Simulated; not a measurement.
# Phosphorus, simple cubic under r²SCAN: ground state and equation of state

The plan for phosphorus in the simple cubic structure: relax it, solve it on a dense k-mesh, switch on spin-orbit coupling, then scale the cell to 7 volumes from 88 to 112 % of the relaxed one and try a fit of the equation of state. The k-meshes are 12×12×12 for the relaxation; 21×21×21 for the dense run; 13×13×13 for spin-orbit coupling; 14×14×14 for the volumes.

Computed with an electronic-structure code (DFT r2SCAN, plane waves (500 eV) with PAW, scalar-relativistic; PBE-made PAW files, unless a step says otherwise).

### 1 The system as given

It takes space group Pm-3m (No. 221, cubic). The conventional cell has a = 2.543 Å, b = 2.543 Å, c = 2.543 Å, α = 90.00°, β = 90.00°, γ = 90.00°. P (site symmetry m-3m) has 6 P at 2.54 Å as nearest neighbours.

Structure file:

```cif
data_structure
_symmetry_space_group_name_H-M 'P 1'
_symmetry_Int_Tables_number 1
_cell_length_a 2.5428
_cell_length_b 2.5428
_cell_length_c 2.5428
_cell_angle_alpha 90.000
_cell_angle_beta 90.000
_cell_angle_gamma 90.000
_cell_volume 16.44
loop_
_atom_site_label
_atom_site_type_symbol
_atom_site_fract_x
_atom_site_fract_y
_atom_site_fract_z
_atom_site_occupancy
P1 P 0.00000 0.00000 0.00000 1
```

### 2 Relaxation of the cell

Input file input.yaml:

```yaml
crystal:
  lattice:
    - [2.5427581381, 0.0, 0.0]
    - [0.0, 2.5427581381, 0.0]
    - [0.0, 0.0, 2.5427581381]
  atoms:
    - { symbol: P, position: [0.0, 0.0, 0.0] }
hamiltonian:
  xc: r2scan
  pseudopotentials:
    kind: paw
    paw:
      P: "pseudopotentials/P.paw"
basis:
  ecutwfc: 500
  fft_grid_basis: typed
kpoints:
  mp_grid: { grid: [12, 12, 12], shift: [0, 0, 0] }
magnetization:
  spin_polarized: false
scf:
  occupations: { method: fermi_dirac, width: 0.1 }
relax:
  max_steps: 60
  f_tol: 0.01
  cell: {}
```

Started as:

```console
> dft run input.yaml --threads 1 --pin off --max-ram 3584MiB --backend cpu --events-out ev --progress --plain --runs-dir out
```

The log of the run:

```text
Engine: dft, x86_64-unknown-linux-gnu
Pseudopotentials: kind: paw
Pseudopotential: P, paw, valence charge 5, recommended cutoff 500 eV (meta_gga), <dir>
Functional definition: r2SCAN
  parameter k0 = 0.174
  parameter k1 = 0.065
  parameter a1 = 4.9479
  exchange = r2scan_x(k0 = k0, k1 = k1, a1 = a1)
  correlation = r2scan_c
Crystal: 1 atoms, lattice volume = 16.441 Å³
Basis set: ecut = 500 eV, 437 PW (Γ), exchange–correlation on 80×80×80 points (64 copies of the dense FFT grid, shifted against one another)
Bands: 7, of which v1, the nominal top of the filled ones, is band 3 counted from 1 (2 counted from 0)
Symmetry: 48 space group operations
Space group: Pm-3m (ITA 221), of the structure as read, at distance tolerance 2.5e-5 Å
k-points: 84 of 1728
Non-local potential: P, projectors of the file, l = 0: 2, l = 1: 2, l = 2: 2
PAW form: soft (Blöchl's): semilocal exchange-correlation on the pseudo side does not see the compensation charge
PAW frozen core: P, regenerated for the run's functional (the file was generated under x = pbe(κ = 0.804, μ = 0.2195149727645171), c = pbe(β = 0.06672455060314922))
PAW one-centre angular grid: P, 302 points (default); XC on 160 Gauss nodes
Initial density: superposition of atomic densities (neutral atoms: chi_scale 0, normalization atom), corrected by the library's trained network
Initial wavefunctions: pseudopotential atomic-orbital guess
Functional: x = r2scan, c = r2scan; τ floored in thin density (d = 2e-4 eV/Å³)
SCF iter   1: F=—  HF=-758.912160 eV  |F-HF|=—  |Δ(HF+E_count)|=         —  Δρ=4.17e-3  dr2=1.64e-3  dr2_τ=2.69e-3  ethr=1.77e-3  ⟨swp⟩=6.3  Hψ=5527  notcnv=0
preconditioner: auto → none  [metal: Δε(μ)=0.055 eV  Ē_g=15.745 eV  σ=0.100 eV  W_gap=0.14  n_scr=0 (ndim 8)  ℏωp=20.5 eV  f_vac=0.000  D(μ)=0.52/eV (n_scr^D=0)]
SCF iter   2: F=—  HF=-758.926462 eV  |F-HF|=—  |Δ(HF+E_count)|=   1.43e-2  Δρ=2.33e-3  dr2=5.03e-4  dr2_τ=2.27e-5  ethr=3.27e-5  ⟨swp⟩=2.1  Hψ=1831  notcnv=0  defer=20
SCF iter   3: F=—  HF=-758.926709 eV  |F-HF|=—  |Δ(HF+E_count)|=   2.47e-4  Δρ=1.28e-4  dr2=2.22e-6  dr2_τ=5.26e-7  ethr=1.01e-5  ⟨swp⟩=2.0  Hψ=769  notcnv=0  defer=20
SCF iter   4: F=—  HF=-758.926714 eV  |F-HF|=—  |Δ(HF+E_count)|=   5.58e-6  Δρ=4.62e-5  dr2=2.36e-7  dr2_τ=1.96e-8  ethr=4.44e-8  ⟨swp⟩=2.7  Hψ=804  notcnv=0  defer=20
iter 5 did not close the SCF: its close was put off for the readings that it lacked (scf_convergence_deferred on its scf_iter line)
SCF iter   5: F=-758.926715 eV  HF=-758.926715 eV  |F-HF|=1.47e-8  |Δ(HF+E_count)|=   4.21e-7  Δρ=9.27e-6  dr2=1.16e-8  dr2_τ=5.42e-10  ethr=4.73e-9  ⟨swp⟩=2.0  Hψ=780  notcnv=0  defer=20
SCF iter   6: F=-758.926715 eV  HF=-758.926715 eV  |F-HF|=6.89e-10  |Δ(HF+E_count)|=   1.50e-8  Δρ=2.23e-6  dr2=6.54e-10  dr2_τ=2.17e-11  ethr=2.32e-10  ⟨swp⟩=1.6  Hψ=1717  notcnv=0
SCF 1 converged in 6 iterations: F = -758.926715 eV  dr2 = 6.54e-10
relax step   1: F+E_penalty+E_count = -758.92671490 eV  Δ(F+E_penalty+E_count) = +0.000e0 eV  max|allowed force component| = 0.000e0 eV/Å  Δτ_max = 0.0000 Å  P = -10.765 GPa  Ω = 16.441 Å³  (6 SCF iters, dr2 threshold 1.00e-7 eV, accepted)
Crystal: 1 atoms, lattice volume = 15.038 Å³
Basis set: ecut = 500 eV, 389 PW (Γ), exchange–correlation on 80×80×80 points (64 copies of the dense FFT grid, shifted against one another)
Initial density: handed on by an earlier stage of this run
Initial wavefunctions: those handed on with the density
iter 1 solved again at ethr=3.49e-5 eV; its pass at ethr=3.10e-3 eV (dr2=1.74e-3 eV) is discarded
SCF iter   1: F=—  HF=-758.973364 eV  |F-HF|=—  |Δ(HF+E_count)|=         —  Δρ=3.98e-3  dr2=1.79e-3  dr2_τ=3.79e-3  ethr=3.49e-5  ⟨swp⟩=1.4  Hψ=6268  notcnv=0
preconditioner: auto → none  [metal: Δε(μ)=0.103 eV  Ē_g=16.469 eV  σ=0.100 eV  W_gap=0.25  n_scr=0 (ndim 8)  ℏωp=21.4 eV  f_vac=0.000  D(μ)=0.45/eV (n_scr^D=0)]
SCF iter   2: F=—  HF=-758.994309 eV  |F-HF|=—  |Δ(HF+E_count)|=   2.09e-2  Δρ=2.75e-3  dr2=8.52e-4  dr2_τ=1.51e-5  ethr=3.49e-5  ⟨swp⟩=2.1  Hψ=1178  notcnv=0
SCF iter   3: F=—  HF=-758.994479 eV  |F-HF|=—  |Δ(HF+E_count)|=   1.69e-4  Δρ=1.23e-3  dr2=2.03e-4  dr2_τ=4.63e-6  ethr=1.70e-5  ⟨swp⟩=2.5  Hψ=817  notcnv=0
SCF iter   4: F=—  HF=-758.994557 eV  |F-HF|=—  |Δ(HF+E_count)|=   7.87e-5  Δρ=3.57e-4  dr2=1.77e-5  dr2_τ=2.13e-7  ethr=4.07e-6  ⟨swp⟩=1.5  Hψ=676  notcnv=0
SCF iter   5: F=—  HF=-758.994564 eV  |F-HF|=—  |Δ(HF+E_count)|=   6.33e-6  Δρ=6.49e-5  dr2=5.38e-7  dr2_τ=7.59e-9  ethr=3.53e-7  ⟨swp⟩=1.9  Hψ=788  notcnv=0
SCF iter   6: F=-758.994564 eV  HF=-758.994564 eV  |F-HF|=1.29e-8  |Δ(HF+E_count)|=   2.20e-7  Δρ=1.38e-5  dr2=2.46e-8  dr2_τ=4.44e-10  ethr=2.00e-9  ⟨swp⟩=4.2  Hψ=1513  notcnv=0
SCF 2 converged in 6 iterations: F = -758.994564 eV  dr2 = 2.46e-8
relax step   2: F+E_penalty+E_count = -758.99456375 eV  Δ(F+E_penalty+E_count) = -6.785e-2 eV  max|allowed force component| = 0.000e0 eV/Å  Δτ_max = 0.0000 Å  P = -4.526 GPa  Ω = 15.038 Å³  energy of the carried Pulay correction = +1.585e-4 eV  (6 SCF iters, dr2 threshold 1.00e-7 eV, accepted)
Crystal: 1 atoms, lattice volume = 14.162 Å³
Basis set: ecut = 500 eV, 365 PW (Γ), exchange–correlation on 80×80×80 points (64 copies of the dense FFT grid, shifted against one another)
iter 1 solved again at ethr=1.91e-5 eV; its pass at ethr=3.10e-3 eV (dr2=9.57e-4 eV) is discarded
SCF iter   1: F=—  HF=-758.993655 eV  |F-HF|=—  |Δ(HF+E_count)|=         —  Δρ=3.02e-3  dr2=9.74e-4  dr2_τ=2.04e-3  ethr=1.91e-5  ⟨swp⟩=1.4  Hψ=6136  notcnv=0
preconditioner: auto → none  [metal: Δε(μ)=0.202 eV  Ē_g=17.004 eV  σ=0.100 eV  W_gap=0.38  n_scr=0 (ndim 8)  ℏωp=22.1 eV  f_vac=0.000  D(μ)=0.37/eV (n_scr^D=0)]
SCF iter   2: F=—  HF=-759.003566 eV  |F-HF|=—  |Δ(HF+E_count)|=   9.91e-3  Δρ=2.05e-3  dr2=4.45e-4  dr2_τ=9.15e-6  ethr=1.91e-5  ⟨swp⟩=2.1  Hψ=1162  notcnv=0
SCF iter   3: F=—  HF=-759.003643 eV  |F-HF|=—  |Δ(HF+E_count)|=   7.74e-5  Δρ=9.09e-4  dr2=1.04e-4  dr2_τ=2.27e-6  ethr=8.91e-6  ⟨swp⟩=2.5  Hψ=800  notcnv=0
SCF iter   4: F=—  HF=-759.003674 eV  |F-HF|=—  |Δ(HF+E_count)|=   3.15e-5  Δρ=2.48e-4  dr2=7.98e-6  dr2_τ=9.68e-8  ethr=2.08e-6  ⟨swp⟩=1.5  Hψ=693  notcnv=0
SCF iter   5: F=—  HF=-759.003677 eV  |F-HF|=—  |Δ(HF+E_count)|=   2.99e-6  Δρ=4.29e-5  dr2=2.21e-7  dr2_τ=3.02e-9  ethr=1.60e-7  ⟨swp⟩=2.0  Hψ=792  notcnv=0
SCF iter   6: F=-759.003678 eV  HF=-759.003678 eV  |F-HF|=4.00e-9  |Δ(HF+E_count)|=   7.70e-8  Δρ=8.58e-6  dr2=8.83e-9  dr2_τ=1.54e-10  ethr=2.00e-9  ⟨swp⟩=4.0  Hψ=1477  notcnv=0
SCF 3 converged in 6 iterations: F = -759.003678 eV  dr2 = 8.83e-9
relax step   3: F+E_penalty+E_count = -759.00367751 eV  Δ(F+E_penalty+E_count) = -9.114e-3 eV  max|allowed force component| = 0.000e0 eV/Å  Δτ_max = 0.0000 Å  P = +1.788 GPa  Ω = 14.162 Å³  energy of the carried Pulay correction = +2.705e-4 eV  (6 SCF iters, dr2 threshold 1.00e-7 eV, accepted)
Crystal: 1 atoms, lattice volume = 14.400 Å³
iter 1 solved again at ethr=1.77e-6 eV; its pass at ethr=3.10e-3 eV (dr2=8.84e-5 eV) is discarded
SCF iter   1: F=—  HF=-759.003933 eV  |F-HF|=—  |Δ(HF+E_count)|=         —  Δρ=8.71e-4  dr2=8.86e-5  dr2_τ=1.70e-4  ethr=1.77e-6  ⟨swp⟩=2.1  Hψ=5746  notcnv=0
preconditioner: auto → none  [metal: Δε(μ)=0.056 eV  Ē_g=16.813 eV  σ=0.100 eV  W_gap=0.14  n_scr=0 (ndim 8)  ℏωp=21.9 eV  f_vac=0.000  D(μ)=0.39/eV (n_scr^D=0)]
SCF iter   2: F=—  HF=-759.004727 eV  |F-HF|=—  |Δ(HF+E_count)|=   7.93e-4  Δρ=5.84e-4  dr2=3.86e-5  dr2_τ=8.49e-7  ethr=1.77e-6  ⟨swp⟩=2.0  Hψ=800  notcnv=0
SCF iter   3: F=—  HF=-759.004733 eV  |F-HF|=—  |Δ(HF+E_count)|=   6.20e-6  Δρ=2.38e-4  dr2=7.69e-6  dr2_τ=1.65e-7  ethr=7.72e-7  ⟨swp⟩=2.5  Hψ=799  notcnv=0
SCF iter   4: F=—  HF=-759.004734 eV  |F-HF|=—  |Δ(HF+E_count)|=   1.37e-6  Δρ=6.29e-5  dr2=5.46e-7  dr2_τ=6.48e-9  ethr=1.54e-7  ⟨swp⟩=1.5  Hψ=684  notcnv=0
SCF iter   5: F=-759.004734 eV  HF=-759.004734 eV  |F-HF|=3.70e-9  |Δ(HF+E_count)|=   1.26e-7  Δρ=1.13e-5  dr2=1.65e-8  dr2_τ=2.18e-10  ethr=2.00e-9  ⟨swp⟩=2.6  Hψ=1899  notcnv=0
SCF 4 converged in 5 iterations: F = -759.004734 eV  dr2 = 1.65e-8
relax step   4: F+E_penalty+E_count = -759.00473441 eV  Δ(F+E_penalty+E_count) = -1.057e-3 eV  max|allowed force component| = 0.000e0 eV/Å  Δτ_max = 0.0000 Å  P = -0.273 GPa  Ω = 14.400 Å³  energy of the carried Pulay correction = +2.390e-4 eV  (5 SCF iters, dr2 threshold 1.00e-7 eV, accepted)
Crystal: 1 atoms, lattice volume = 14.366 Å³
iter 1 solved again at ethr=3.79e-8 eV; its pass at ethr=3.10e-3 eV (dr2=1.90e-6 eV) is discarded
SCF iter   1: F=—  HF=-759.004752 eV  |F-HF|=—  |Δ(HF+E_count)|=         —  Δρ=1.28e-4  dr2=1.91e-6  dr2_τ=3.21e-6  ethr=3.79e-8  ⟨swp⟩=2.2  Hψ=5620  notcnv=0
preconditioner: auto → none  [metal: Δε(μ)=0.058 eV  Ē_g=16.842 eV  σ=0.100 eV  W_gap=0.14  n_scr=0 (ndim 8)  ℏωp=21.9 eV  f_vac=0.000  D(μ)=0.39/eV (n_scr^D=0)]
SCF iter   2: F=—  HF=-759.004767 eV  |F-HF|=—  |Δ(HF+E_count)|=   1.56e-5  Δρ=8.51e-5  dr2=8.10e-7  dr2_τ=1.63e-8  ethr=3.79e-8  ⟨swp⟩=2.0  Hψ=800  notcnv=0
SCF iter   3: F=—  HF=-759.004767 eV  |F-HF|=—  |Δ(HF+E_count)|=   1.51e-7  Δρ=3.22e-5  dr2=1.39e-7  dr2_τ=2.91e-9  ethr=1.62e-8  ⟨swp⟩=2.4  Hψ=799  notcnv=0
SCF iter   4: F=-759.004767 eV  HF=-759.004767 eV  |F-HF|=1.46e-9  |Δ(HF+E_count)|=   3.02e-8  Δρ=7.41e-6  dr2=7.56e-9  dr2_τ=8.93e-11  ethr=2.00e-9  ⟨swp⟩=3.8  Hψ=1378  notcnv=0
SCF 5 converged in 4 iterations: F = -759.004767 eV  dr2 = 7.56e-9
relax step   5: F+E_penalty+E_count = -759.00476740 eV  Δ(F+E_penalty+E_count) = -3.298e-5 eV  max|allowed force component| = 0.000e0 eV/Å  Δτ_max = 0.0000 Å  P = -0.004 GPa  Ω = 14.366 Å³  energy of the carried Pulay correction = +2.433e-4 eV  (4 SCF iters, dr2 threshold 1.00e-7 eV, accepted)
Basis set: ecut = 500 eV, 365 PW (Γ), exchange–correlation on 72×72×72 points (64 copies of the dense FFT grid, shifted against one another)
Initial wavefunctions: pseudopotential atomic-orbital guess (no wavefunctions were taken with the density)
iter 1 solved again at ethr=1.75e-7 eV; its pass at ethr=3.10e-3 eV (dr2=8.77e-6 eV) is discarded
SCF iter   1: F=—  HF=-759.004513 eV  |F-HF|=—  |Δ(HF+E_count)|=         —  Δρ=8.30e-5  dr2=7.62e-8  dr2_τ=4.00e-7  ethr=1.75e-7  ⟨swp⟩=3.3  Hψ=7400  notcnv=0
preconditioner: auto → none  [metal: Δε(μ)=0.058 eV  Ē_g=16.841 eV  σ=0.100 eV  W_gap=0.14  n_scr=0 (ndim 8)  ℏωp=21.9 eV  f_vac=0.000  D(μ)=0.39/eV (n_scr^D=0)]
SCF iter   2: F=—  HF=-759.004514 eV  |F-HF|=—  |Δ(HF+E_count)|=   7.78e-7  Δρ=4.31e-5  dr2=2.26e-8  dr2_τ=6.79e-8  ethr=1.52e-9  ⟨swp⟩=2.0  Hψ=805  notcnv=0
SCF iter   3: F=—  HF=-759.004514 eV  |F-HF|=—  |Δ(HF+E_count)|=   4.67e-7  Δρ=1.47e-6  dr2=1.33e-10  dr2_τ=7.12e-11  ethr=4.53e-10  ⟨swp⟩=2.0  Hψ=816  notcnv=0
SCF iter   4: F=-759.004514 eV  HF=-759.004514 eV  |F-HF|=3.87e-12  |Δ(HF+E_count)|=  2.40e-10  Δρ=1.43e-7  dr2=5.91e-13  dr2_τ=5.03e-13  ethr=1.00e-12  ⟨swp⟩=6.2  Hψ=1887  notcnv=0
SCF 6 converged in 4 iterations: F = -759.004514 eV  dr2 = 5.91e-13
relax step   6: F+E_penalty+E_count = -759.00451399 eV  Δ(F+E_penalty+E_count) = +2.534e-4 eV  max|allowed force component| = 0.000e0 eV/Å  Δτ_max = 0.0000 Å  P = -0.003 GPa  Ω = 14.366 Å³  stress off target by 3.21e-3 GPa  SCF on the basis re-selected at this cell (its energy is not comparable with the rows above)  (4 SCF iters)
basis re-selected at this cell: Δ(F+E_penalty+E_count) = +2.534e-4 eV, ΔP = +0.001 GPa vs the last step (what re-selecting the basis moved, of the pressure what is left beyond the Pulay correction that the steps carried, after the strain that the cell walked since its last selection, with what the two solves' SCF thresholds leave and, on support functions, any second-order correction that the steps lacked; it is no measure of the basis error at this ecutwfc). The dense FFT grid was sized anew with the basis: this SCF ran on 18×18×18 points, the steps before it on 20×20×20, so part of this shift can come from that change (see relax.cell in the input reference). This SCF's stress stands 3.21e-3 GPa from its target on what of the cell is left free (relax.cell.stress_tol is 5.00e-2 GPa) and its largest allowed force component is 0.00e0 eV/Å (relax.f_tol is 1.00e-2 eV/Å): within both
SCF converged after 4 iterations
Free energy (F): -759.004514 eV
Harris-Foulkes:  -759.004514 eV  (|F-HF|=3.87e-12)
Internal energy: -758.992009 eV  (E = F + TS)
E sigma→0 (E₀):  -758.998261 eV
Entropy (-TS):   -0.012505 eV (-12.505 meV/atom)
Fermi energy:    11.295381 eV
--- Per-component energies (eV) ---
  E_band       = 20.405032
  E_kinetic    = 71.779894
  E_local      = -23.967740  (includes V_loc(G=0)·N_el)
  E_nonlocal   = 32.585273
  E_hartree    = 5.543323
  E_xc         = -59.139555
  E_vxc        = -66.431192  (∫ρ·V_xc dr)
  E_paw        = -575.623074  (= ΣΔE_a)
  E_vpaw       = -7.734052  (= ΣTr[D̂ρ^β])
  E_aug_tail   = 0.000000  (compensation charges beyond the density's cutoff)
  E_vtau       = 3.086203  (kinetic-family band-sum trace: ∫τ·v_τ [+ j·A + Jᵃ·Aᵃ] dr)
  E_ewald      = -210.079288
  E_core_change = -0.090842  (= ΣΔE_core)
  E_smearing   = -0.012505  (= −TS)
  E_closure    = -0.000000  (closes the sum)
  Σ components = -759.004514   (vs F -759.004514, Δ=0.00e0)
--- Forces (eV/Å), atoms counted from 1 ---
  atom   1  P      0.00000000     0.00000000    -0.00000000
  max |Σ_I F_I| component: 2.18e-33 eV/Å
--- Stress (GPa, compression-positive) ---
       -0.003206       0.000000       0.000000
        0.000000      -0.003206      -0.000000
        0.000000      -0.000000      -0.003206
  P = ⅓ Tr σ = -0.0032 GPa (-0.032 kbar)
--- Relaxed structure (5 steps of the walk, 5 accepted, 1 SCFs on fresh bases) ---
  F+E_penalty+E_count = -759.00451399 eV   max|allowed force component| = 0.000e0 eV/Å   (the final SCF, on the basis selected at the relaxed cell)
  cell:  # Å, volume = 14.3665 Å³
    - [2.4309915426113977, 2.5679065925163143e-34, -7.703719777548943e-34]
    - [2.5679065925163143e-34, 2.4309915426113977, -1.0271626370065257e-33]
    - [-7.703719777548943e-34, -1.0271626370065257e-33, 2.4309915426113977]
  atoms:
    - { symbol: P, position: [0.0, 0.0, 0.0] }
```

Run time: 13 s. Hardware: 1 thread of Intel Xeon Platinum 8259CL at 2.50GHz (Skylake/Cascade Lake), shared host; peak memory 0.5 GiB.

The walk, from the log:

| step | energy change (meV/atom) | largest force (eV/Å) | pressure (GPa) | volume (Å³/atom) |
| --- | --- | --- | --- | --- |
| 1 | 0.00 | 0.0000 | -10.76 | 16.441 |
| 2 | -67.85 | 0.0000 | -4.53 | 15.038 |
| 3 | -76.96 | 0.0000 | 1.79 | 14.162 |
| 4 | -78.02 | 0.0000 | -0.27 | 14.400 |
| 5 | -78.05 | 0.0000 | 0.00 | 14.366 |
| 6 | -77.80 | 0.0000 | 0.00 | 14.366 |

Steps that repeat a cell are solved on a basis chosen anew, so their changes of energy are no gain of the relaxation.

The cell of the run, before and after:

|  | before | after | change |
| --- | --- | --- | --- |
| a (Å) | 2.543 | 2.431 | -4.4 % |
| b (Å) | 2.543 | 2.431 | -4.4 % |
| c (Å) | 2.543 | 2.431 | -4.4 % |
| volume (Å³/atom) | 16.441 | 14.366 | -12.6 % |
| shortest distance (Å) | 2.543 | 2.431 | -4.4 % |
| space group (spins left aside) | Pm-3m | Pm-3m | same |

### 3 The energy on a finer k-mesh

Input file input.yaml:

```yaml
crystal:
  lattice:
    - [2.4309915426, 0.0, 0.0]
    - [0.0, 2.4309915426, 0.0]
    - [0.0, 0.0, 2.4309915426]
  atoms:
    - { symbol: P, position: [0.0, 0.0, 0.0] }
hamiltonian:
  xc: r2scan
  pseudopotentials:
    kind: paw
    paw:
      P: "pseudopotentials/P.paw"
basis:
  ecutwfc: 500
  fft_grid_basis: typed
kpoints:
  mp_grid: { grid: [21, 21, 21], shift: [0, 0, 0] }
magnetization:
  spin_polarized: false
scf:
  occupations: { method: fermi_dirac, width: 0.1 }
```

Started as:

```console
> dft run input.yaml --threads 1 --pin off --max-ram 3584MiB --backend cpu --events-out ev --progress --plain --runs-dir out
```

The log of the run, cut to the lines that bear on the results:

```text
[...]
Pseudopotentials: kind: paw
Pseudopotential: P, paw, valence charge 5, recommended cutoff 500 eV (meta_gga), <dir>
Functional definition: r2SCAN
[...]
Crystal: 1 atoms, lattice volume = 14.366 Å³
Basis set: ecut = 500 eV, 365 PW (Γ), exchange–correlation on 72×72×72 points (64 copies of the dense FFT grid, shifted against one another)
Bands: 7, of which v1, the nominal top of the filled ones, is band 3 counted from 1 (2 counted from 0)
Symmetry: 48 space group operations
Space group: Pm-3m (ITA 221), of the structure as read, at distance tolerance 2.4e-5 Å
k-points: 286 of 9261
[...]
SCF iter   1: F=—  HF=-759.000990 eV  |F-HF|=—  |Δ(HF+E_count)|=         —  Δρ=5.79e-3  dr2=2.46e-3  dr2_τ=6.03e-3  ethr=1.77e-3  ⟨swp⟩=6.2  Hψ=19134  notcnv=0
[...]
SCF iter   6: F=-759.026646 eV  HF=-759.026646 eV  |F-HF|=4.25e-11  |Δ(HF+E_count)|=   1.91e-8  Δρ=7.14e-7  dr2=6.34e-11  dr2_τ=2.65e-12  ethr=2.29e-10  ⟨swp⟩=1.0  Hψ=5519  notcnv=0
[...]
SCF converged after 6 iterations
Free energy (F): -759.026646 eV
[...]
E sigma→0 (E₀):  -759.023348 eV
Entropy (-TS):   -0.006596 eV (-6.596 meV/atom)
Fermi energy:    11.295645 eV
[...]
```

Wall time 6.6 s (1 thread of Intel Xeon Platinum 8259CL at 2.50GHz (Skylake/Cascade Lake), shared host); peak memory 0.49 GiB.

### 4 A two-component run at the same geometry

input.yaml: that of step 3 with these lines changed.

```diff
@@ -10,3 +10,3 @@
   pseudopotentials:
-    kind: paw
+    kind: paw_fr
     paw:
@@ -17,5 +17,6 @@
 kpoints:
-  mp_grid: { grid: [21, 21, 21], shift: [0, 0, 0] }
+  mp_grid: { grid: [13, 13, 13], shift: [0, 0, 0] }
 magnetization:
-  spin_polarized: false
+  noncollinear: true
+  spin_orbit: true
 scf:
```

Started as:

```console
> dft run input.yaml --threads 1 --pin off --max-ram 3584MiB --backend cpu --events-out ev --progress --plain --runs-dir out
```

The log of the run, cut to the lines that bear on the results:

```text
[...]
Pseudopotentials: kind: paw_fr
Pseudopotential: P, paw_fr, valence charge 5, recommended cutoff 500 eV (meta_gga), <dir>
Functional definition: r2SCAN
[...]
non-collinear run that drives no moment, with spin-orbit: no starting moment large enough to seed its density (crystal.atoms[].spin), no starting occupations that ask for one, no magnetisation constraint and no magnetic field, so the semilocal B_xc is pinned to zero
Crystal: 1 atoms, lattice volume = 14.366 Å³
Basis set: ecut = 500 eV, 365 PW (Γ), exchange–correlation on 72×72×72 points (64 copies of the dense FFT grid, shifted against one another)
Bands: 14, of which v1, the nominal top of the filled ones, is band 5 counted from 1 (4 counted from 0)
Symmetry: 48 space group operations + 48 with time reversal
Magnetic group: BNS 221.93 (UNI 1595), of the structure as read, at distance tolerance 2.4e-5 Å
k-points: 84 of 2197
Projection manifold: j_resolved (fully-relativistic pseudo-atomic orbitals)
[...]
SCF iter   1: F=—  HF=-758.704911 eV  |F-HF|=—  |Δ(HF+E_count)|=         —  Δρ=3.16e-2  dr2=8.10e-2  dr2_τ=1.51e-3  dr2_m=0.00e0 (ungated)  ethr=1.61e-3  |M|=0.00e0 ∫|m|=0.00e0 μB  |m|>n=0.0e0 m-floor=0.0e0 τ_xc=0.0e0  β_m=0.30  ⟨swp⟩=1.2  Hψ=5248  notcnv=0
[...]
SCF iter   6: F=-758.781692 eV  HF=-758.781692 eV  |F-HF|=4.37e-11  |Δ(HF+E_count)|=   1.15e-7  Δρ=3.90e-6  dr2=1.70e-9  dr2_τ=1.77e-11  dr2_m=0.00e0 (ungated)  ethr=2.00e-9  |M|=0.00e0 ∫|m|=0.00e0 μB  |m|>n=0.0e0 m-floor=0.0e0 τ_xc=0.0e0  ⟨swp⟩=2.2  Hψ=1066  notcnv=0
[...]
SCF converged after 6 iterations
Magnetization: |M| = 0.0000 μB,  M = (+0.0000, +0.0000, +0.0000) μB
Absolute magnetization: 0.0000 μB (∫|m|)
  site 0: m = (+0.0000, +0.0000, +0.0000) μB, |m| = 0.0000 μB  (R = 1.00 Å)
Free energy (F): -758.781692 eV
[...]
E sigma→0 (E₀):  -758.777539 eV
Entropy (-TS):   -0.008307 eV (-8.307 meV/atom)
Fermi energy:    11.345242 eV
[...]
```

Run time: 8 s. Hardware: 1 thread of Intel Xeon Platinum 8259CL at 2.50GHz (Skylake/Cascade Lake), shared host; peak memory 0.45 GiB.

Side by side:

|  | scalar-relativistic | with spin-orbit coupling |
| --- | --- | --- |
| k-mesh | 21×21×21 | 13×13×13 |
| gap on the mesh | none (levels filled in part) | none (levels filled in part) |

The meshes differ, so small differences between the columns need not come from spin-orbit coupling.

[end of part 1 of 2]
